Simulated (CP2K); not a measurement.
# ZrB under changes of volume

One of the cells (12.568 Å³/atom); the others are scaled copies at fixed shape and fractional positions:

```
Zr B
1.0
     3.28805    0.00000    0.00000
     1.64402    2.84753    0.00000
     1.64402    0.94918    2.68468
Zr B
1 1
Direct
  0.00000 0.00000 0.00000
  0.50000 0.50000 0.50000
```

* Program: CP2K 2026.2
* Functional: r2SCAN
* Potentials or basis: POTENTIAL_UZH Zr GTH-SCAN-q12, B GTH-SCAN-q3; TZVP-MOLOPT-SCAN-GTH basis
* Density cutoff: 9524 eV
* k mesh: 10 × 10 × 10
* Occupations: fermi-dirac, width 0.05 eV
* Spin: no spin polarisation

```tsv
volume (Å³/atom)	energy over the lowest point (meV/atom)	pressure (GPa)
11.814	364.91	58.1
12.065	279.50	50.9
12.317	204.69	44.2
12.568	140.36	38.0
12.819	?	?
13.071	38.73	27.1
13.322	0.00	22.4
```

**Question.** What does the run at 12.819 Å³/atom give?

**Answer.** Energy over the lowest point 85.29 meV/atom; pressure 32.3 GPa.

Worked out: A Birch-Murnaghan fit of order 3 (a polynomial in V^(-2/3)) to the other rows has no minimum within the range. It gives 85.37 meV/atom at 12.819 Å³/atom, against the run's 85.29, and -dE/dV = 32.3 GPa, against 32.3.

Energies are extrapolated to zero smearing.

Caveats: the basis of atomic orbitals isn't converged, which shifts pressures, moduli and gaps.

Run times: 7 timed runs behind this (r2SCAN single point; inputs of 2 atoms) needed 3.5 to 4.7 min of wall time each (median 3.9 min), on one thread of Arm Neoverse V2. Launch command: `OMP_NUM_THREADS=1 cp2k.psmp -i zrb_eos.inp -o zrb_eos.out`. The hosts were shared with other jobs.
